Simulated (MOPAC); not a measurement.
# Si2H2OF2 (SMILES F[Si]1(F)O[SiH2]1): MNDOD

What is the adiabatic ionisation energy of Si2H2OF2 at MNDOD? 

Program for the calculation: MOPAC 23.2.5.

3 further runs of the same task are left out: 3 set aside as unsound or not needed.

### Step 1. Starting point

Si2H2OF2: 7 atoms, total charge 0, spin state singlet. As SMILES, `F[Si]1(F)O[SiH2]1`. All atoms were displaced at random from a relaxed shape. The run starts from this shape.

Bond lengths: F1–Si2 1.602 Å, Si2–F3 1.572 Å, Si2–O4 1.650 Å, Si2–Si5 2.169 Å, O4–Si5 1.735 Å, Si5–H6 1.480 Å, Si5–H7 1.494 Å. Some angles: F1–Si2–F3 104.0°, F1–Si2–O4 113.8°, F1–Si2–Si5 126.6°, F3–Si2–O4 115.0°, F3–Si2–Si5 129.2°, O4–Si2–Si5 51.9°, Si2–O4–Si5 79.6°, Si2–Si5–O4 48.5°, Si2–Si5–H6 125.5°, Si2–Si5–H7 124.3°.

### Step 2. A geometry optimisation at MNDOD

The input, calc.mop:

```
MNDOD GRADIENTS MULLIK CYCLES=300 GNORM=0.01 DISP AUX(PRECISION=6) THREADS=1
F2H2OSi2

F      0.431259    -1.608202     1.706574
Si     0.028582    -1.019873     0.272325
F     -0.175258    -2.298793    -0.619169
O      1.105359     0.080086    -0.321463
Si    -0.319777     1.063713    -0.217548
H     -0.205174     2.198915     0.725388
H     -0.801387     1.547289    -1.546004
```

Started as:

```sh
$ mopac calc.mop
```

calc.out:

```text
MOPAC v23.2.5
MNDOD CALCULATION RESULTS
[...]
 *  GNORM      - EXIT WHEN GRADIENT NORM DROPS BELOW 0.010
[...]
           Empirical Formula: H2 O F2 Si2  =     7 atoms
      MOLECULAR POINT GROUP   :   Cs
[...]
 CYCLE:     1 TIME:   0.008 TIME LEFT:  2.00D  GRAD.:   260.948 HEAT: -189.3282
[...]
 CYCLE:    40 TIME:   0.008 TIME LEFT:  2.00D  GRAD.:     0.020 HEAT: -212.5250
[...]
     SCF FIELD WAS ACHIEVED
[...]
                              SUM =       -212.52496 KCAL/MOL = FINAL HEAT OF FORMATION
          TOTAL ENERGY            =      -1486.02790 EV
          ELECTRONIC ENERGY       =      -3480.35630 EV
          CORE-CORE REPULSION     =       1994.32840 EV
          COSMO AREA              =        126.62 SQUARE ANGSTROMS
          COSMO VOLUME            =        119.68 CUBIC ANGSTROMS
          GRADIENT NORM           =          0.02027          =       0.00766 PER ATOM
          IONIZATION POTENTIAL    =         10.656754 EV
          HOMO LUMO ENERGIES (EV) =        -10.657 -1.066
          NO. OF FILLED LEVELS    =         15
          MOLECULAR WEIGHT        =        112.1830         POINT GROUP:  Cs
[...]
                             CARTESIAN COORDINATES
   1    F        0.439335956    -1.640557339     1.798021530
   2   Si        0.002355708    -1.029230049     0.299878250
   3    F       -0.216148643    -2.367245451    -0.685487728
   4    O        1.191503213     0.153466450    -0.359968915
   5   Si       -0.283900789     1.118561287    -0.252644296
   6    H       -0.343861853     2.141674696     0.712482947
   7    H       -0.914392256     1.509695089    -1.448964207
           Empirical Formula: H2 O F2 Si2  =     7 atoms
      MOLECULAR POINT GROUP   :   Cs
[...]
              NET ATOMIC CHARGES AND DIPOLE CONTRIBUTIONS
  ATOM NO.   TYPE          CHARGE      No. of ELECS.   s-Pop       p-Pop       d-Pop
    1          F          -0.248439        7.2484     1.82490     5.42353
    2         Si           0.557729        3.4423     1.03903     1.76907     0.63417
    3          F          -0.248404        7.2484     1.82490     5.42351
    4          O          -0.498799        6.4988     1.80125     4.69755
    5         Si           0.878814        3.1212     1.04502     1.77143     0.30474
    6          H          -0.220449        1.2204     1.22045
    7          H          -0.220453        1.2205     1.22045
 DIPOLE           X         Y         Z       TOTAL
 POINT-CHG.    -2.981     2.512     0.051     3.899
 HYBRID         1.086    -0.336    -0.189     1.152
 SUM           -1.894     2.177    -0.137     2.889
[...]
 * JOB ENDED NORMALLY *
[...]
```

Wall time 0.16 s (1 thread of Arm Neoverse V1, shared host).

Steps, from the record of the run:

| step | energy from the first frame kept (eV) | largest force (eV/Å) |
| --- | --- | --- |
| 0 | 0.0000 | 6.0214 |
| 2 | -0.8828 | 2.1061 |
| 4 | -0.9447 | 1.2350 |
| 6 | -0.9737 | 0.4651 |
| 8 | -1.0004 | 0.3624 |
| 10 | -1.0042 | 0.0769 |
| 12 | -1.0050 | 0.0558 |
| 14 | -1.0055 | 0.0220 |
| 16 | -1.0057 | 0.0111 |
| 18 | -1.0057 | 0.0126 |
| 20 | -1.0058 | 0.0184 |
| 22 | -1.0059 | 0.0067 |
| 24 | -1.0059 | 0.0034 |
| 26 | -1.0059 | 0.0024 |
| 28 | -1.0059 | 0.0008 |
| 30 | -1.0059 | 0.0007 |
| 32 | -1.0059 | 0.0006 |
| 34 | -1.0059 | 0.0007 |
| 36 | -1.0059 | 0.0006 |
| 38 | -1.0059 | 0.0006 |
| 39 | -1.0059 | 0.0005 |

After the run. Bond lengths: F1–Si2 1.676 Å, Si2–F3 1.676 Å, Si2–O4 1.802 Å, Si2–Si5 2.236 Å, O4–Si5 1.766 Å, Si5–H6 1.408 Å, Si5–H7 1.408 Å. Some angles: F1–Si2–F3 105.6°, F1–Si2–O4 113.2°, F1–Si2–Si5 127.2°, F3–Si2–O4 113.2°, F3–Si2–Si5 127.2°, O4–Si2–Si5 50.5°, Si2–O4–Si5 77.6°, Si2–Si5–O4 51.9°, Si2–Si5–H6 122.3°, Si2–Si5–H7 122.3°.

### Step 3. The doublet cation: a structure relaxation at MNDOD

The input, f2h2osi2.mop:

```
MNDOD GNORM=0.05 CYCLES=300 CHARGE=1 DISP UHF AUX(PRECISION=9) THREADS=1
job F2H2OSi2

F 0.439336 1 -1.640557 1 1.798022 1
Si 0.002356 1 -1.029230 1 0.299878 1
F -0.216149 1 -2.367245 1 -0.685488 1
O 1.191503 1 0.153466 1 -0.359969 1
Si -0.283901 1 1.118561 1 -0.252644 1
H -0.343862 1 2.141675 1 0.712483 1
H -0.914392 1 1.509695 1 -1.448964 1
```

Started as:

```sh
$ mopac f2h2osi2.mop
```

f2h2osi2.out:

```text
MOPAC v23.2.5
MNDOD CALCULATION RESULTS
[...]
 *  GNORM      - EXIT WHEN GRADIENT NORM DROPS BELOW 0.050
[...]
           Empirical Formula: H2 O F2 Si2  =     7 atoms
      MOLECULAR POINT GROUP   :   Cs
[...]
 CYCLE:     1 TIME:   0.008 TIME LEFT:  2.00D  GRAD.:   188.602 HEAT:  25.45485
[...]
 CYCLE:    39 TIME:   0.000 TIME LEFT:  2.00D  GRAD.:     0.048 HEAT: -53.59763
[...]
     SCF FIELD WAS ACHIEVED
[...]
                              SUM =        -53.59763 KCAL/MOL = FINAL HEAT OF FORMATION
          TOTAL ENERGY            =      -1479.13629 EV
          ELECTRONIC ENERGY       =      -3413.82004 EV
          CORE-CORE REPULSION     =       1934.68375 EV
          COSMO AREA              =        140.95 SQUARE ANGSTROMS
          COSMO VOLUME            =        133.76 CUBIC ANGSTROMS
          GRADIENT NORM           =          0.04828          =       0.01825 PER ATOM
          IONIZATION POTENTIAL    =         14.705370 EV
          ALPHA SOMO LUMO (EV)    =        -14.705 -6.044
          BETA  SOMO LUMO (EV)    =        -19.397 -6.200
          NO. OF ALPHA ELECTRONS  =         15
          NO. OF BETA  ELECTRONS  =         14
          MOLECULAR WEIGHT        =        112.1830         POINT GROUP:  C1
[...]
                             CARTESIAN COORDINATES
   1    F        0.921708898    -1.782196516     1.748066196
   2   Si       -0.198079584    -1.549276982     0.538433919
   3    F        0.071784457    -2.545938500    -0.767378682
   4    O       -0.078615421     0.151199447    -0.015983482
   5   Si       -0.004044053     1.698221324    -0.509048223
   6    H        0.265504178     2.709291075     0.389164009
   7    H       -0.226937799     2.027182295    -1.829516718
           Empirical Formula: H2 O F2 Si2  =     7 atoms
      MOLECULAR POINT GROUP   :   C1
[...]
              NET ATOMIC CHARGES AND DIPOLE CONTRIBUTIONS
  ATOM NO.   TYPE          CHARGE      No. of ELECS.   s-Pop       p-Pop       d-Pop
    1          F          -0.248836        7.2488     1.82687     5.42197
    2         Si           1.001525        2.9985     1.08777     1.34066     0.57005
    3          F          -0.248670        7.2487     1.82687     5.42180
    4          O          -0.600577        6.6006     1.71886     4.88172
    5         Si           1.520401        2.4796     0.97598     1.23448     0.26914
    6          H          -0.211998        1.2120     1.21200
    7          H          -0.211844        1.2118     1.21184
 DIPOLE           X         Y         Z       TOTAL
 POINT-CHG.    -2.495     7.895    -1.549     8.424
 HYBRID         0.439     0.416    -0.271     0.663
 SUM           -2.057     8.312    -1.820     8.753
[...]
                    (S**2)  =    0.750797
[...]
 * JOB ENDED NORMALLY *
[...]
```

It took 0.2 s on 1 thread of Arm Neoverse V1, shared host.

Steps, from the record of the run:

| step | energy from the first frame kept (eV) | largest force (eV/Å) |
| --- | --- | --- |
| 0 | 0.0000 | 5.8791 |
| 2 | -1.1403 | 3.3128 |
| 4 | -1.6404 | 3.4204 |
| 6 | -2.0599 | 1.0475 |
| 8 | -2.3840 | 2.3711 |
| 10 | -2.7317 | 1.6094 |
| 12 | -3.0185 | 1.2446 |
| 14 | -3.1988 | 1.0156 |
| 16 | -3.3024 | 0.5485 |
| 18 | -3.3636 | 0.5451 |
| 20 | -3.4134 | 0.3014 |
| 22 | -3.4229 | 0.0588 |
| 24 | -3.4237 | 0.0347 |
| 26 | -3.4254 | 0.1094 |
| 28 | -3.4273 | 0.1054 |
| 30 | -3.4280 | 0.0122 |
| 32 | -3.4280 | 0.0044 |
| 34 | -3.4280 | 0.0028 |
| 36 | -3.4280 | 0.0027 |
| 38 | -3.4280 | 0.0011 |

After the run. Bond lengths: F1–Si2 1.665 Å, Si2–F3 1.665 Å, Si2–O4 1.793 Å, O4–Si5 1.625 Å, Si5–H6 1.379 Å, Si5–H7 1.379 Å. Angles: F1–Si2–F3 112.2°, F1–Si2–O4 108.2°, F3–Si2–O4 108.3°, Si2–O4–Si5 178.7°, O4–Si5–H6 120.6°, O4–Si5–H7 120.7°, H6–Si5–H7 118.7°.

### Step 4. Results

Level: MNDOD.

| quantity | value |
| --- | --- |
| run 1, MNDOD: total energy at the end | -54.61052 Eh |
| run 1, MNDOD: dipole moment | 2.89 D |
| run 1, MNDOD: HOMO energy | -10.66 eV |
| run 1, MNDOD: LUMO energy | -1.07 eV |
| run 1, MNDOD: HOMO–LUMO gap | 9.59 eV |
| run 1, MNDOD: heat of formation | -212.5 kcal/mol |
| doublet cation: total energy at the end | -54.35726 Eh |
| doublet cation: HOMO energy (over α and β) | -14.71 eV |
| doublet cation: LUMO energy (over α and β) | -6.20 eV |
| doublet cation: heat of formation | -53.6 kcal/mol |
| doublet cation: ⟨S²⟩ | 0.751 |
| adiabatic ionisation energy (to the doublet cation, no zero-point term) | 6.892 eV |

**Reading.** The adiabatic ionisation energy (to the doublet cation, no zero-point term) is 6.89 eV (665 kJ/mol). The second species lost a bond as it relaxed, so this leads to another structure. The optimisation (run 1, MNDOD) took 39 steps and changed the energy by -1.006 eV. Mulliken charges (run 1, MNDOD) run from -0.77 on O4 to +1.45 on Si5. The optimisation (doublet cation) took 38 steps and changed the energy by -3.428 eV. Bonds broke or formed on the way.
